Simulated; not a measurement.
The system is SiTe.

```xyz
2
Lattice="3.7143 0.0000 0.0000 -1.8572 3.2167 0.0000 0.0000 0.0000 4.9764" Properties=species:S:1:pos:R:3 pbc="T T T"
Si    0.0000    0.0000    2.4882
Te    0.0000    0.0000    0.0000
```

The cell was built by a generator and needn't be a form met in nature.

```yaml
Program: an electronic-structure code
Task: relaxation of cell and atoms
Functional: HSE03
Potentials_or_basis: built-in PAW
Cutoff: "420 eV (not typed: the program's choice for these potentials)"
k_mesh: 4 × 4 × 3
Occupations: fermi-dirac, width 0.05 eV
Spin: no spin polarisation
```

At the start: volume 29.73 Å³/atom.

Question: How do energy, volume and symmetry change on relaxing?

Answer: It ends after 11 steps and the volume is 24.23 Å³/atom (-18.5 %); space group P6/mmm (No. 191, to 0.05 Å).

The path:
| step | energy change (eV) | largest force (eV/Å) | volume (Å³) |
| --- | --- | --- | --- |
| 1 | 0.0000 | 0.0000 | 59.46 |
| 2 | -0.3813 | 0.0000 | 55.28 |
| 3 | -0.8470 | 0.0000 | 55.15 |
| 4 | -1.2930 | 0.0000 | 51.63 |
| 5 | -1.4140 | 0.0000 | 47.18 |
| 6 | -1.4251 | 0.0000 | 48.73 |
| 7 | -1.4261 | 0.0000 | 48.43 |
| 8 | -1.4261 | 0.0000 | 48.44 |
| 9 | -1.4265 | 0.0000 | 48.44 |
| 10 | -1.4265 | 0.0000 | 48.46 |
| 11 | -1.4265 | 0.0000 | 48.46 |

Final structure:
```
Si Te
1.0
     3.12845    0.00000    0.00000
    -1.56422    2.70932    0.00000
     0.00000    0.00000    5.71690
Si Te
1 1
Direct
  0.00000 0.00000 0.50000
  0.00000 0.00000 0.00000
```

Caveat: the k mesh is coarse (spacing up to 0.49 Å⁻¹), so the values aren't converged, least of all with exact exchange; the volume moved by over 15 %; the plane-wave basis is chosen anew once the cell has moved, so the energies of steps on either side of that aren't comparable; the PAW data sets come from PBE, with cores solved anew for the run's functional, which leaves a small shift of forces and pressure.

Timing: the HSE03 cell relaxation behind this (2 atoms in its input) took 90 s (wall time) on one NVIDIA H100 GPU, with 2 threads of AMD EPYC 7R13 (Zen 3). The host was shared, and the program was a development build.
